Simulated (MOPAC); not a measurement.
**doublet GaNH2BrF− at PM6-D3H4X (COSMO water)**

Wanted: an optimisation with harmonic vibrations of doublet GaNH2BrF−. 

Program for the calculation: MOPAC 23.2.5.

8 further runs of the same task are left out: 1 that didn't finish, 7 set aside as unsound or not needed.

**1. The structure to begin with**

GaNH2BrF−: 6 atoms, total charge -1, spin state doublet. As SMILES of the parent species, `[NH2][Ga]([F])[Br]`. The shape comes from GFN2-xTB, which is rough for such elements, and wasn't checked as a minimum. That shape belongs to the parent species and isn't relaxed for this state. The run starts from this shape.

Bond lengths: N1–Ga2 1.832 Å, Ga2–F3 1.749 Å, Ga2–Br4 2.263 Å, N1–H5 1.015 Å, N1–H6 1.014 Å. Angles: N1–Ga2–F3 116.9°, N1–Ga2–Br4 125.3°, F3–Ga2–Br4 117.6°, Ga2–N1–H5 116.3°, Ga2–N1–H6 119.2°, H5–N1–H6 109.8°.

**2. An optimisation with harmonic vibrations at PM6-D3H4X (COSMO water)**

Input file brfgah2n.mop:

```
PM6-D3H4X LBFGS CHARGE=-1 CYCLES=200 EPS=78.4 DOUBLET GNORM=0.05 AUX(PRECISION=6) THREADS=1


N     -0.051100 +1     1.106760 +1    -0.089800 +1
Ga     0.161020 +1    -0.711080 +1    -0.010540 +1
F      1.465380 +1    -1.311400 +1     0.987890 +1
Br    -0.992960 +1    -2.216240 +1    -1.244160 +1
H      0.385300 +1     1.643120 +1     0.653100 +1
H     -0.967640 +1     1.488850 +1    -0.296500 +1

CHARGE=-1 FORCE UHF OLDGEO EPS=78.4 THERMO PM6-D3H4X AUX(PRECISION=6) THREADS=1
vibrations at the optimised geometry
```

Launch:

```sh
$ mopac brfgah2n.mop
```

brfgah2n.out:

```text
MOPAC v23.2.5
PM6-D3H4X CALCULATION RESULTS
[...]
 *  GNORM      - EXIT WHEN GRADIENT NORM DROPS BELOW 0.050
[...]
           Empirical Formula: H2 N Ga F Br  =     6 atoms
      MOLECULAR POINT GROUP   :   C1
[...]
 CYCLE:     1 TIME:   0.008 TIME LEFT:  2.00D  GRAD.:    77.570 HEAT: -183.5492
[...]
 CYCLE:    71 TIME:   0.008 TIME LEFT:  2.00D  GRAD.:     6.250 HEAT: -197.7840
[...]
     HERBERTS TEST WAS SATISFIED IN BFGS
[...]
          FINAL HEAT OF FORMATION =       -197.92239 KCAL/MOL =    -828.10729 KJ/MOL
          VAN DER WAALS AREA      =        120.67 SQUARE ANGSTROMS
          DIELECTRIC ENERGY       =         -2.96520 EV
          COSMO AREA              =        120.67 SQUARE ANGSTROMS
          COSMO VOLUME            =        106.94 CUBIC ANGSTROMS
          GRADIENT NORM           =          1.53775          =       0.62779 PER ATOM
          IONIZATION POTENTIAL    =          8.292403 EV
          ALPHA SOMO LUMO (EV)    =         -8.292  0.749
          BETA  SOMO LUMO (EV)    =         -9.719 -1.123
          NO. OF ALPHA ELECTRONS  =         13
          NO. OF BETA  ELECTRONS  =         12
          MOLECULAR WEIGHT        =        184.6599         POINT GROUP:  C1
[...]
              NET ATOMIC CHARGES AND DIPOLE CONTRIBUTIONS
  ATOM NO.   TYPE          CHARGE      No. of ELECS.   s-Pop       p-Pop       d-Pop
    1          N          -0.607355        5.6074     1.60149     4.00587
    2         Ga           0.143468        2.8565     1.47423     1.38230
    3          F          -0.550091        7.5501     1.96643     5.58366
    4         Br          -0.479895        7.4799     1.98701     5.49057     0.00232
    5          H           0.245967        0.7540     0.75403
    6          H           0.247906        0.7521     0.75209
 DIPOLE           X         Y         Z       TOTAL
 POINT-CHG.    -4.021     2.279     0.302     4.632
 HYBRID         0.623     0.471     0.089     0.786
 SUM           -3.398     2.750     0.390     4.389
[...]
                    (S**2)  =    0.766819
[...]
 DIPOLE           X         Y         Z       TOTAL
 POINT-CHG.   -12.624    -3.207     5.655    14.200
 HYBRID        -0.491     0.612     0.047     0.786
 SUM          -13.115    -2.595     5.702    14.535
          GRADIENT NORM =   1.54664
                              **** WARNING ****
[...]
           GRADIENT NORM SHOULD BE LESS THAN ABOUT 1.0 FOR THERMO
[...]
          ZERO POINT ENERGY      15.620 KCAL/MOL
[...]
 FREQUENCY            87.06         N 1 -- H 6         +29.4% (169.8%)      2.4%
[...]
 FREQUENCY           106.83         N 1 -- Ga2         +41.8% (482.1%)      2.8%
[...]
 FREQUENCY           908.29         N 1 -- H 6         +49.2% ( 87.4%)      6.3%
[...]
 FREQUENCY          1611.84         N 1 -- H 5         +50.4% ( 59.6%)      4.6%
[...]
 FREQUENCY          2701.08         N 1 -- H 5         +51.9% ( 74.7%)     97.4%
[...]
 FREQUENCY          2832.39         N 1 -- H 6         +52.5% ( 69.8%)     99.4%
[...]
   TEMP. (K)   PARTITION FUNCTION   H.O.F.    ENTHALPY  HEAT CAPACITY ENTROPY
                                   KCAL/MOL   CAL/MOLE    CAL/K/MOL  CAL/K/MOL
 298.00  VIB.     0.3202D+02                  2218.5072    12.5284    14.3328
         ROT.     0.2812D+06                   888.2803     2.9808    27.9140
         INT.     0.9003D+07                  3106.7875    15.5092    42.2468
         TRA.     0.2426D+28                  1480.4672     4.9680    41.5440
         TOT.                     -197.925    4587.2547    20.4772    83.7909
 200.00  VIB.     0.8736D+01                  1108.3497     9.9982     9.8490
         ROT.     0.1546D+06                   596.1613     2.9808    26.7254
[...]
           FORCE CONSTANT IN CARTESIAN COORDINATES (Millidynes/A)
    ATOM   CHEMICAL       X               Y               Z
   NUMBER   SYMBOL  FORCE CONSTANT  FORCE CONSTANT  FORCE CONSTANT
      1       N        4.701778        5.275020        2.554937
      2      Ga        3.647343        3.615383        1.126706
      3       F        0.349654        3.271820        0.047248
      4      Br        0.307986        0.169164        0.854785
      5       H        1.289958        2.294562        1.839940
      6       H        1.321118        3.677924        0.400169
[...]
 * JOB ENDED NORMALLY *
[...]
```

Run time: 0.56 s. Hardware: 1 thread of Arm Neoverse V1, shared host.

**3. Outcome**

Level: PM6-D3H4X (COSMO water).

| quantity | value |
| --- | --- |
| HOMO energy (over α and β) | -8.29 eV |
| LUMO energy (over α and β) | -1.12 eV |
| heat of formation | -197.9 kcal/mol |
| ⟨S²⟩ | 0.767 |
| lowest harmonic wavenumber | 87 cm⁻¹ |
| highest harmonic wavenumber | 2832 cm⁻¹ |
| zero-point energy | 65.4 kJ/mol |

What this shows: At the final geometry: Bond lengths: N1–Ga2 1.902 Å, Ga2–F3 1.814 Å, Ga2–Br4 2.423 Å, N1–H5 1.035 Å, N1–H6 1.032 Å. Angles: N1–Ga2–F3 103.5°, N1–Ga2–Br4 115.5°, F3–Ga2–Br4 102.3°, Ga2–N1–H5 113.6°, Ga2–N1–H6 114.5°, H5–N1–H6 109.3°. The optimisation stopped short of its gradient threshold. All 12 modes are real. The vibrations are taken at a shape not relaxed at this level, so they aren't the harmonic values of a minimum.
